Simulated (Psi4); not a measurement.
**NBrO (nitrosyl bromide) at PBE/6-31G(d) (density fitting with cc-pvtz-jkfit, spherical functions, sweep point 4)**

Aim: the vertical singlet–triplet gap of NBrO (nitrosyl bromide) at PBE/6-31G* (density fitting with cc-pvtz-jkfit, spherical functions, sweep point 4), from 2 runs. 

Program for the calculation: Psi4 1.11.

2 further runs of the same task are left out: 2 for a known fault of the program.

### 1 The molecule

The species is NBrO (3 atoms), meant as a singlet with charge 0. SMILES: `O=NBr`. The coordinates come from a GFN2-xTB relaxation.

Bond lengths: O1–N2 1.157 Å, N2–Br3 1.983 Å. Angles: O1–N2–Br3 116.9°.

### 2 A single-point energy at PBE/6-31G(d) (density fitting with cc-pvtz-jkfit, spherical functions, sweep point 4)

Contents of brno.in:

```
memory 1600 MB

molecule mol {
  0 1
  O      1.77770316    -1.20664682     0.84816578
  N     -0.14127593    -1.09995289    -0.19558665
  Br    -1.63642723     2.30659971    -0.65257912
  units bohr
  symmetry c1
}

set puream true
set scf_type df
set dft_radial_points 99
set dft_spherical_points 590
set df_basis_scf cc-pvtz-jkfit

e, wfn = energy("pbe/6-31G*", return_wfn=True)
```

Launch:

```sh
$ psi4 -i brno.in -o brno.out -n 1
```

brno.out:

```text
[...]
  Running in c1 symmetry.
[...]
  Nuclear repulsion =  145.618835837155189
[...]
  Multiplicity = 1
[...]
  Nalpha       = 25
  Nbeta        = 25
[...]
    Number of basis functions: 60
[...]
   @DF-RKS iter   1: -2702.87103173842752   -1.27410e+00   2.61890e-02 ADIIS/DIIS
[...]
   @DF-RKS iter  11: -2703.23685385648423   -3.80105e-08   3.21743e-07 DIIS
[...]
    Orbital Energies [Eh]
    ---------------------
    Doubly Occupied:
       1A   -480.966283     2A    -61.822085     3A    -55.739134
       4A    -55.736713     5A    -55.735449     6A    -18.913039
       7A    -14.193027     8A     -8.428584     9A     -6.304635
      10A     -6.295974    11A     -6.292039    12A     -2.487049
      13A     -2.485370    14A     -2.482542    15A     -2.476051
      16A     -2.475796    17A     -1.175300    18A     -0.745485
      19A     -0.615596    20A     -0.490825    21A     -0.488693
      22A     -0.459387    23A     -0.278218    24A     -0.264820
      25A     -0.244980
[...]
  @DF-RKS Final Energy: -2703.23685385648423
   => Energetics <=
    Nuclear Repulsion Energy =            145.6188358371551885
    One-Electron Energy =               -4048.1728578008760451
    Two-Electron Energy =                1305.4629190320533780
    DFT Exchange-Correlation Energy =    -106.1457509248167526
    Empirical Dispersion Energy =           0.0000000000000000
    VV10 Nonlocal Energy =                  0.0000000000000000
    Total Energy =                      -2703.2368538564842311
[...]
 Multipole Moments:
 ------------------------------------------------------------------------------------
     Multipole            Electronic (a.u.)      Nuclear  (a.u.)        Total (a.u.)
 ------------------------------------------------------------------------------------
 L = 1.  Multiply by 2.5417464519 to convert [e a0] to [Debye]
 Dipole X            :         -3.0797439            3.3163289            0.2365850
 Dipole Y            :          4.0019202           -4.2751140           -0.2731938
 Dipole Z            :         -0.0000000           -0.0000000           -0.0000000
 Magnitude           :                                                    0.3613963
[...]
```

It took 3 s on 1 thread of AMD EPYC 9R45 (Zen 5), shared host; peak memory 0.44 GiB.

### 3 The triplet

Contents of input.inp:

```
memory 1600 mb

molecule {
  0 3
  O      1.77770316    -1.20664682     0.84816578
  N     -0.14127593    -1.09995289    -0.19558665
  Br    -1.63642723     2.30659971    -0.65257912
  units bohr
  symmetry c1
}

set {
  basis                6-31G*
  reference            uks
  puream               true
  scf_type             df
  dft_radial_points    99
  dft_spherical_points 590
  df_basis_scf         cc-pvtz-jkfit
  maxiter              150
}

energy_value, wavefunction = energy("pbe", return_wfn=True)
```

Launch:

```sh
$ psi4 -i input.inp -o input.out -n 1
```

input.out:

```text
[...]
  Running in c1 symmetry.
[...]
  Nuclear repulsion =  145.618835837155189
[...]
  Multiplicity = 3
[...]
  Nalpha       = 26
  Nbeta        = 24
[...]
    Number of basis functions: 60
[...]
   @DF-UKS iter   1: -2702.85264557709706   -1.25571e+00   2.54014e-02 ADIIS/DIIS
[...]
   @DF-UKS iter  10: -2703.16631780463695   -4.78985e-09   3.99754e-07 DIIS
[...]
   @S^2 Observed:                2.003343398E+00
[...]
    Orbital Energies [Eh]
    ---------------------
    Alpha Occupied:
       1A   -480.999423     2A    -61.853684     3A    -55.773588
       4A    -55.766910     5A    -55.766809     6A    -18.890426
       7A    -14.142573     8A     -8.459998     9A     -6.342790
      10A     -6.322152    11A     -6.322028    12A     -2.523317
      13A     -2.518041    14A     -2.517991    15A     -2.502557
      16A     -2.502555    17A     -1.154041    18A     -0.766948
      19A     -0.618161    20A     -0.495333    21A     -0.471388
      22A     -0.459506    23A     -0.292046    24A     -0.285604
      25A     -0.274599    26A     -0.161729
    Alpha Virtual:
[...]
  @DF-UKS Final Energy: -2703.16631780463695
   => Energetics <=
    Nuclear Repulsion Energy =            145.6188358371551885
    One-Electron Energy =               -4047.5627139344860552
    Two-Electron Energy =                1304.9624379936144578
    DFT Exchange-Correlation Energy =    -106.1848777009204241
    Empirical Dispersion Energy =           0.0000000000000000
    VV10 Nonlocal Energy =                  0.0000000000000000
    Total Energy =                      -2703.1663178046369467
[...]
 Multipole Moments:
 ------------------------------------------------------------------------------------
     Multipole            Electronic (a.u.)      Nuclear  (a.u.)        Total (a.u.)
 ------------------------------------------------------------------------------------
 L = 1.  Multiply by 2.5417464519 to convert [e a0] to [Debye]
 Dipole X            :         -3.3802653            3.3163289           -0.0639364
 Dipole Y            :          4.3915409           -4.2751140            0.1164269
 Dipole Z            :         -0.0000000           -0.0000000           -0.0000000
 Magnitude           :                                                    0.1328273
[...]
```

Run time: 3.9 s. Hardware: 1 thread of AMD EPYC 9R45 (Zen 5), shared host; peak memory 0.45 GiB.

### 4 Results

At PBE/6-31G* (density fitting with cc-pvtz-jkfit, spherical functions, sweep point 4):

```
                                        quantity           value
                           singlet: total energy  -2703.23685 Eh
                          singlet: dipole moment          0.92 D
                            singlet: HOMO energy        -6.67 eV
                            singlet: LUMO energy        -4.50 eV
                          singlet: HOMO–LUMO gap         2.16 eV
                           triplet: total energy  -2703.16632 Eh
                          triplet: dipole moment          0.34 D
     triplet: HOMO energy (highest over α and β)        -4.40 eV
                                   triplet: ⟨S²⟩           2.003
vertical energy of the triplet above the singlet        1.919 eV
```

**Reading.** At this shape the triplet lies 1.92 eV (44 kcal/mol) above the singlet.
